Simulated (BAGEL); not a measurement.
# HF/3-21G (density fitting with cc-pvqz-jkfit) run of BPH3F3 (SMILES [BH3-][P+](F)(F)F)

Aim: the energy change on altering one bond length of BPH3F3 at HF/3-21G (density fitting with cc-pvqz-jkfit), from 2 runs. 

The results are computed with BAGEL 1.2.2.

**1. The molecule**

BPH3F3 has 8 atoms, charge 0, and is taken as a singlet. As SMILES, `[BH3-][P+](F)(F)F`. The coordinates come from a PBE0-D4/def2-TZVP relaxation.

Bond lengths: B1–P2 1.835 Å, P2–F3 1.542 Å, P2–F4 1.542 Å, P2–F5 1.542 Å, B1–H6 1.207 Å, B1–H7 1.207 Å, B1–H8 1.207 Å. Some angles: B1–P2–F3 117.7°, B1–P2–F4 117.7°, B1–P2–F5 117.7°, F3–P2–F4 100.1°, F3–P2–F5 100.1°, F4–P2–F5 100.1°, P2–B1–H6 102.9°, P2–B1–H7 102.9°, P2–B1–H8 102.9°, H6–B1–H7 115.1°.

**2. The energy at HF/3-21G (density fitting with cc-pvqz-jkfit)**

hf.json

```json
{ "bagel" : [

{
  "title" : "molecule",
  "basis" : "3-21g",
  "df_basis" : "cc-pvqz-jkfit",
  "angstrom" : true,
  "geometry" : [
    { "atom" : "B", "xyz" : [   -0.079940,    0.958130,    0.502960 ] },
    { "atom" : "P", "xyz" : [    0.055250,   -0.662160,   -0.347680 ] },
    { "atom" : "F", "xyz" : [    0.301370,   -1.910790,    0.523410 ] },
    { "atom" : "F", "xyz" : [   -1.155920,   -1.141880,   -1.173150 ] },
    { "atom" : "F", "xyz" : [    1.178770,   -0.833130,   -1.390240 ] },
    { "atom" : "H", "xyz" : [   -1.022770,    0.798330,    1.239980 ] },
    { "atom" : "H", "xyz" : [   -0.266070,    1.727350,   -0.408780 ] },
    { "atom" : "H", "xyz" : [    0.989320,    1.064150,    1.053500 ] }
  ]
},
{
  "title" : "hf",
  "charge" : 0
},
{
  "title" : "print",
  "file" : "orbitals.molden",
  "orbitals" : true
}

]}
```

Command:

```console
$ BAGEL_NUM_THREADS=1 BAGEL hf.json > hf.out
```

The log of the run:

```text
* using 1 threads per process

  ===============================================================
  ===============================================================

  *** Geometry ***

  { "atom" : "B", "xyz" : [     -0.151065,      1.810603,      0.950457 ] },
  { "atom" : "P", "xyz" : [      0.104407,     -1.251301,     -0.657020 ] },
  { "atom" : "F", "xyz" : [      0.569507,     -3.610870,      0.989102 ] },
  { "atom" : "F", "xyz" : [     -2.184372,     -2.157840,     -2.216932 ] },
  { "atom" : "F", "xyz" : [      2.227552,     -1.574388,     -2.627173 ] },
  { "atom" : "H", "xyz" : [     -1.932755,      1.508625,      2.343223 ] },
  { "atom" : "H", "xyz" : [     -0.502799,      3.264218,     -0.772482 ] },
  { "atom" : "H", "xyz" : [      1.869544,      2.010952,      1.990826 ] },

  Number of auxiliary basis functions:      725

  Since a DF basis is specified, we compute 2- and 3-index integrals:
    o Being stored without compression. Storage requirement is 0.018 GB

  Number of basis functions:       55
  Number of electrons      :       50

    * METHOD: MOLECULE                             0.47

  *** RHF ***

  === Nuclear Repulsion ===
   269.8580795941

      * DIIS with orbital gradients will be used.

  === RHF iteration (3-21g) ===
      0       -661.82616639          0.02529247           0.09
      1       -661.96815551          0.01385044           0.08
      2       -662.00851937          0.00126981           0.08
      3       -662.00940096          0.00029408           0.08
      4       -662.00945668          0.00007449           0.08
      5       -662.00946040          0.00001550           0.08
      6       -662.00946057          0.00000326           0.08
      7       -662.00946057          0.00000076           0.08
      8       -662.00946057          0.00000027           0.08
      9       -662.00946057          0.00000009           0.08
     10       -662.00946057          0.00000002           0.08
     11       -662.00946057          0.00000000           0.08
    * SCF iteration converged.

    * Permanent dipole moment:
           (   -0.037782,     0.452769,     0.237863) a.u.

    * METHOD: HF                                   1.15

    * METHOD: PRINT                                0.01

  ===============================================================
```

It took 1.8 s on 1 thread of Arm Neoverse V1, shared host; peak memory 0.11 GiB.

**3. The distorted shape**

input.json

```json
{ "bagel": [

{
  "title": "molecule",
  "basis": "3-21g",
  "df_basis": "cc-pvqz-jkfit",
  "angstrom": true,
  "geometry": [
    { "atom": "B", "xyz": [      -0.641672,       1.043611,       1.024214 ] },
    { "atom": "P", "xyz": [      -0.506482,      -0.576679,       0.173574 ] },
    { "atom": "F", "xyz": [      -0.260362,      -1.825309,       1.044664 ] },
    { "atom": "F", "xyz": [      -1.717652,      -1.056399,      -0.651896 ] },
    { "atom": "F", "xyz": [       1.178770,      -0.833130,      -1.390240 ] },
    { "atom": "H", "xyz": [      -1.584502,       0.883811,       1.761234 ] },
    { "atom": "H", "xyz": [      -0.827802,       1.812831,       0.112474 ] },
    { "atom": "H", "xyz": [       0.427588,       1.149631,       1.574754 ] }
  ]
},

{ "title": "hf" },

{ "title": "print", "file": "orbitals.molden", "orbitals": true }

]}
```

Command:

```console
$ BAGEL_NUM_THREADS=1 BAGEL input.json > input.out
```

The log of the run:

```text
* using 1 threads per process

  ===============================================================
  ===============================================================

  *** Geometry ***

  { "atom" : "B", "xyz" : [     -1.212584,      1.972139,      1.935484 ] },
  { "atom" : "P", "xyz" : [     -0.957112,     -1.089765,      0.328007 ] },
  { "atom" : "F", "xyz" : [     -0.492013,     -3.449334,      1.974129 ] },
  { "atom" : "F", "xyz" : [     -3.245892,     -1.996305,     -1.231905 ] },
  { "atom" : "F", "xyz" : [      2.227552,     -1.574388,     -2.627173 ] },
  { "atom" : "H", "xyz" : [     -2.994275,      1.670161,      3.328250 ] },
  { "atom" : "H", "xyz" : [     -1.564319,      3.425754,      0.212545 ] },
  { "atom" : "H", "xyz" : [      0.808024,      2.172488,      2.975854 ] },

  Number of auxiliary basis functions:      725

  Since a DF basis is specified, we compute 2- and 3-index integrals:
    o Being stored without compression. Storage requirement is 0.018 GB

  Number of basis functions:       55
  Number of electrons      :       50

    * METHOD: MOLECULE                             0.49

  *** RHF ***

  === Nuclear Repulsion ===
   244.5718213901

      * DIIS with orbital gradients will be used.

  === RHF iteration (3-21g) ===
      0       -661.55766574          0.03008032           0.08
      1       -661.67179780          0.02690072           0.08
      2       -661.85754674          0.00356499           0.08
      3       -661.86212649          0.00156618           0.08
      4       -661.86321840          0.00038518           0.08
      5       -661.86336610          0.00010757           0.08
      6       -661.86337687          0.00003900           0.08
      7       -661.86337836          0.00001597           0.08
      8       -661.86337860          0.00001002           0.08
      9       -661.86337867          0.00000545           0.08
     10       -661.86337873          0.00000267           0.08
     11       -661.86337874          0.00000134           0.08
     12       -661.86337874          0.00000037           0.08
     13       -661.86337874          0.00000014           0.08
     14       -661.86337874          0.00000004           0.08
     15       -661.86337874          0.00000002           0.08
     16       -661.86337874          0.00000001           0.08
    * SCF iteration converged.

    * Permanent dipole moment:
           (    0.698247,     0.207033,    -0.505762) a.u.

    * METHOD: HF                                   1.56

    * METHOD: PRINT                                0.01

  ===============================================================
```

Run time: 2.2 s. Hardware: 1 thread of Arm Neoverse V1, shared host; peak memory 0.11 GiB.

**4. Outcome**

Level: HF/3-21G (density fitting with cc-pvqz-jkfit).

| quantity | value |
| --- | --- |
| first shape: total energy | -662.00946 Eh |
| first shape: dipole moment | 1.30 D |
| first shape: HOMO energy | -13.41 eV |
| first shape: LUMO energy | 4.32 eV |
| first shape: HOMO–LUMO gap | 17.73 eV |
| distorted shape: total energy | -661.86338 Eh |
| distorted shape: dipole moment | 2.25 D |
| distorted shape: HOMO energy | -13.02 eV |
| distorted shape: LUMO energy | -0.93 eV |
| distorted shape: HOMO–LUMO gap | 12.09 eV |
| energy change with the P2–F5 bond stretched from 1.542 to 2.313 Å | 3.975 eV |

**Reading.** With the P2–F5 bond stretched from 1.542 to 2.313 Å the energy rises by 3.98 eV (384 kJ/mol). The first shape isn't relaxed at this level, so the change isn't measured from a minimum.
